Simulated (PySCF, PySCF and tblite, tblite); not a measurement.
# C4H5N3S: a path driven as rotation about a bond, and NMR exchange

Aim: the barrier and rate of rotation about a bond in C4H5N3S (`C=Nc1sncc1N`), and what it does to NMR lines.

Computed with tblite 0.8.0 (tight binding) and PySCF 2.14.0 (DFT, with response routines of our own); each step states its level. Atoms count from 0 throughout.

### Step 1. The starting structure

13 atoms, charge 0, multiplicity 1; geometry from: force field or distance geometry start.

Bonds of the start (Å): C0–H8 1.10, C0–H9 1.09, C0–N1 1.29, C2–C6 1.40, C2–S3 1.71, C5–C6 1.43, C5–H10 1.08, C6–N7 1.35, N1–C2 1.36, N4–C5 1.34, N7–H11 1.01, N7–H12 1.03, S3–N4 1.66.

### Step 2. GFN2-xTB relaxation, start minimum

What the job is given:

```
{"job": {"xc": "GFN2-xTB", "basis": "xTB", "kind": "relax"}, "charge": 0, "multiplicity": 1}
C      2.235900     0.718500     0.027900
N      1.463500     0.679100     1.062200
C      0.428500    -0.189600     0.953900
S      0.359800    -1.662600     1.819900
N     -1.097300    -2.194300     1.229600
C     -1.564500    -1.257100     0.395800
C     -0.753900    -0.092200     0.212700
N     -1.070800     0.972100    -0.563600
H      2.066800     0.121300    -0.885800
H      3.099600     1.387600     0.031700
H     -2.518800    -1.447500    -0.072000
H     -0.600300     1.843400    -0.378600
H     -2.052800     1.121900    -0.819000
```

Launch:

```bash
> OMP_NUM_THREADS=1 python ens_run.py task.json out
```

One launch serves the whole session.

The program printed:

```text
step      E/eV     max force
  0    -627.65229    2.751
  1    -627.78978    2.106
  2    -627.84905    0.693
  3    -627.86541    0.476
  4    -627.87530    0.265
  5    -627.88206    0.227
  6    -627.88567    0.176
  7    -627.88992    0.144
  8    -627.89303    0.143
  9    -627.89553    0.123
 10    -627.89800    0.142
 11    -627.90200    0.215
 12    -627.90813    0.247
 13    -627.91565    0.241
 14    -627.92262    0.223
 15    -627.92915    0.219
 16    -627.93487    0.200
 17    -627.93853    0.158
 18    -627.94129    0.149
 19    -627.94417    0.158
 20    -627.94808    0.212
 21    -627.95364    0.236
 22    -627.96092    0.204
 23    -627.96891    0.249
 24    -627.97669    0.388
 25    -627.97943    0.526
 26    -627.99058    0.276
 27    -627.99537    0.179
 28    -628.00033    0.163
 29    -628.00370    0.181
 30    -628.00756    0.176
 31    -628.01042    0.170
 32    -628.01221    0.117
 33    -628.01387    0.129
 34    -628.01630    0.154
 35    -628.01936    0.193
 36    -628.02193    0.164
 37    -628.02370    0.108
 38    -628.02522    0.099
 39    -628.02681    0.140
 40    -628.02818    0.218
 41    -628.02962    0.130
 42    -628.03064    0.071
 43    -628.03164    0.058
 44    -628.03213    0.070
 45    -628.03280    0.057
 46    -628.03311    0.057
 47    -628.03340    0.055
 48    -628.03370    0.051
 49    -628.03407    0.055
 50    -628.03439    0.045
 51    -628.03465    0.039
 52    -628.03490    0.046
 53    -628.03520    0.059
 54    -628.03550    0.054
 55    -628.03570    0.034
 56    -628.03579    0.025
 57    -628.03582    0.015
 58    -628.03584    0.012
 59    -628.03586    0.011
 60    -628.03588    0.011
 61    -628.03589    0.009
 62    -628.03590    0.007
 63    -628.03591    0.010
 64    -628.03592    0.010
 65    -628.03593    0.008
 66    -628.03594    0.006
 67    -628.03594    0.006
 68    -628.03595    0.008
 69    -628.03596    0.008
 70    -628.03596    0.007
 71    -628.03597    0.007
 72    -628.03597    0.006
 73    -628.03598    0.005
 74    -628.03598    0.002
```

The energy fell by 0.384 eV, and the atoms moved 0.36 Å (root mean square).

### Step 3. Relaxed scan, rotation

What the job is given:

```
{"job": {"xc": "GFN2-xTB", "basis": "xTB", "coordinate": [["t", [5, 6, 7, 11], 0.25], ["t", [5, 6, 7, 12], 0.25], ["t", [2, 6, 7, 11], 0.25], ["t", [2, 6, 7, 12], 0.25]], "kind": "drive"}, "charge": 0, "multiplicity": 1}
C      2.158359     0.907612     0.015682
N      1.633088     0.265107     0.968551
C      0.482320    -0.445309     0.881059
S      0.250628    -1.838757     1.900392
N     -1.271724    -2.097984     1.389508
C     -1.654337    -1.189237     0.532943
C     -0.699015    -0.209503     0.181861
N     -0.918667     0.803665    -0.732681
H      1.808939     0.897814    -1.018180
H      3.043739     1.485034     0.236338
H     -2.648826    -1.245676     0.123557
H     -0.300434     1.597799    -0.638222
H     -1.888456     1.069922    -0.826019
```

The program printed:

```text
point  coordinate     E/eV
  0     16.900     -628.01630
  1     31.600     -627.96322
  2     46.500     -627.88864
  3     61.600     -627.81022
  4     76.800     -627.74590
  5     92.100     -627.71748
  6    107.400     -627.72542
  7    122.700     -627.78035
  8    137.800     -627.84157
  9    152.700     -627.89844
 10    167.500     -627.93964
 11    182.200     -627.95454
```

The highest point is number 5, 6.9 kcal/mol above the first.

### Step 4. Nudged elastic band, leg 1

The job, as its differences from that of step 3:

```diff
@@ -1,2 +1,2 @@
-{"job": {"xc": "GFN2-xTB", "basis": "xTB", "coordinate": [["t", [5, 6, 7, 11], 0.25], ["t", [5, 6, 7, 12], 0.25], ["t", [2, 6, 7, 11], 0.25], ["t", [2, 6, 7, 12], 0.25]], "kind": "drive"}, "charge": 0, "multiplicity": 1}
+{"job": {"xc": "GFN2-xTB", "basis": "xTB", "kind": "neb"}, "charge": 0, "multiplicity": 1}
 C      2.158359     0.907612     0.015682
```

The program printed:

```text
image   E - E0 / eV
  0       0.0000
  1       0.0931
  2       0.2655
  3       0.3184
  4       0.2095
  5       0.1125
  6       0.0786
```

The highest point is number 3, 7.3 kcal/mol above the first.

### Step 5. Saddle search, leg 1

What the job is given:

```
{"job": {"xc": "GFN2-xTB", "basis": "xTB", "kind": "saddle"}, "charge": 0, "multiplicity": 1}
C      2.128595     0.946664    -0.133252
N      1.425307     0.508521     0.813142
C      0.382191    -0.355489     0.674606
S      0.300881    -1.817363     1.598916
N     -1.179231    -2.217829     1.038792
C     -1.649653    -1.301383     0.238993
C     -0.806639    -0.202809    -0.027298
N     -1.189115     0.890604    -0.839054
H      2.038989     0.629024    -1.174760
H      2.892880     1.672855     0.099804
H     -2.625343    -1.429723    -0.194118
H     -0.697515     0.902779    -1.726257
H     -1.021347     1.774149    -0.369514
```

The program printed:

```text
step      E/eV     max force
  0    -627.71755   0.0336
  1    -627.71694   0.1586
  2    -627.71707   0.0405
  3    -627.71711   0.0330
  4    -627.71730   0.0895
  5    -627.71729   0.0108
  6    -627.71740   0.0120
  7    -627.71741   0.0062
  8    -627.71741   0.0000
lowest wavenumbers (cm-1): -307.1 77.3 146.4 192.0 249.0 353.2
```

Point group C1; 1 imaginary mode, 307i cm⁻¹, carried by H12, H11. Steps downhill from it reached both ends.

### Step 6. Saddle search, other pyramid

What the job is given:

```
{"job": {"xc": "GFN2-xTB", "basis": "xTB", "kind": "saddle"}, "charge": 0, "multiplicity": 1}
C      2.111337     0.971966    -0.138570
N      1.454715     0.448258     0.798408
C      0.400146    -0.395810     0.656289
S      0.290911    -1.846486     1.596686
N     -1.209334    -2.208425     1.066391
C     -1.666670    -1.287016     0.263861
C     -0.795040    -0.220293    -0.033412
N     -1.152039     0.861454    -0.872238
H      1.981453     0.745433    -1.199091
H      2.880816     1.682505     0.124575
H     -2.653500    -1.391173    -0.150192
H     -1.903489     1.417348    -0.478543
H     -1.441631     0.539592    -1.790006
```

The program printed:

```text
step      E/eV     max force
  0    -627.71275   0.6305
  1    -627.74845   0.1737
  2    -627.75581   0.2346
  3    -627.75885   0.1908
  4    -627.75963   0.1203
  5    -627.76001   0.1617
  6    -627.76041   0.0022
lowest wavenumbers (cm-1): -266.1 103.2 158.5 181.1 252.0 347.4
```

Point group C1; 1 imaginary mode, 266i cm⁻¹, carried by H12, H11. Steps downhill from it reached both ends.

### Step 7. Shieldings, start: PBE0/pcSseg-1

What the job is given:

```
{"job": {"kind": "nmr", "xc": "PBE0", "basis": "pcSseg-1", "pop": false}, "charge": 0, "multiplicity": 1}
C      2.158359     0.907612     0.015682
N      1.633088     0.265107     0.968551
C      0.482320    -0.445309     0.881059
S      0.250628    -1.838757     1.900392
N     -1.271724    -2.097984     1.389508
C     -1.654337    -1.189237     0.532943
C     -0.699015    -0.209503     0.181861
N     -0.918667     0.803665    -0.732681
H      1.808939     0.897814    -1.018180
H      3.043739     1.485034     0.236338
H     -2.648826    -1.245676     0.123557
H     -0.300434     1.597799    -0.638222
H     -1.888456     1.069922    -0.826019
```

The program printed:

```text
coarse grid: 12256 points
cycle   1  E = -717.1854210826  dE =  1.633e+00  |g| = 3.934e-01  |ddm| = 3.747e+00
cycle   2  E = -717.1521484309  dE =  3.327e-02  |g| = 5.636e-01  |ddm| = 9.824e-01
cycle   3  E = -717.2199655489  dE = -6.782e-02  |g| = 1.252e-01  |ddm| = 5.950e-01
cycle   4  E = -717.2229255019  dE = -2.960e-03  |g| = 6.235e-02  |ddm| = 1.695e-01
cycle   5  E = -717.2237944475  dE = -8.689e-04  |g| = 1.673e-02  |ddm| = 7.109e-02
cycle   6  E = -717.2238478560  dE = -5.341e-05  |g| = 6.292e-03  |ddm| = 1.604e-02
cycle   7  E = -717.2238569435  dE = -9.087e-06  |g| = 1.571e-03  |ddm| = 6.336e-03
final grid: 116416 points
cycle   8  E = -717.2671579681  dE = -2.880e-05  |g| = 9.728e-03  |ddm| = 3.412e-02
cycle   9  E = -717.2671301977  dE =  2.777e-05  |g| = 1.410e-02  |ddm| = 2.340e-02
cycle  10  E = -717.2671792439  dE = -4.905e-05  |g| = 2.058e-03  |ddm| = 1.621e-02
cycle  11  E = -717.2671804428  dE = -1.199e-06  |g| = 3.637e-04  |ddm| = 2.617e-03
cycle  12  E = -717.2671804677  dE = -2.483e-08  |g| = 2.010e-04  |ddm| = 5.221e-04
cycle  13  E = -717.2671804756  dE = -7.959e-09  |g| = 7.641e-05  |ddm| = 2.114e-04
cycle  14  E = -717.2671804769  dE = -1.290e-09  |g| = 1.917e-05  |ddm| = 8.437e-05
cycle  15  E = -717.2671804770  dE = -6.753e-11  |g| = 8.709e-06  |ddm| = 2.656e-05
converged SCF energy = -717.2671804770

GIAO shielding tensors (ppm)
atom      isotropic    diamagn.    paramagn.     s11        s22        s33       span
  0 C       36.177     256.714    -220.537    -53.505     27.002    135.033    188.537
  1 N     -123.462     327.191    -450.652   -494.436   -140.170    264.221    758.658
  2 C       27.056     255.806    -228.749    -18.847      5.399     94.617    113.464
  3 S      131.483    1056.220    -924.736   -110.681    207.268    297.863    408.545
  4 N      -74.791     330.415    -405.206   -321.001   -145.751    242.378    563.380
  5 C       35.442     250.003    -214.561    -38.093     36.612    107.807    145.899
  6 C       54.133     252.997    -198.864     10.739     21.376    130.285    119.546
  7 N      209.081     320.511    -111.430    149.288    199.984    277.970    128.681
  8 H       24.224      32.900      -8.676     20.981     23.695     27.997      7.017
  9 H       24.071      28.859      -4.788     22.004     24.678     25.530      3.525
 10 H       23.689      29.147      -5.458     20.534     24.800     25.733      5.199
 11 H       28.102      34.281      -6.179     20.101     29.171     35.034     14.933
 12 H       28.545      32.006      -3.461     20.760     26.974     37.901     17.141
```

It took 15 s on 1 thread of Arm Neoverse V2, shared host; peak memory 0.76 GiB.

This run: HOMO -6.17 eV, LUMO -1.65 eV; dipole 4.26 D.

[end of part 1 of 2]
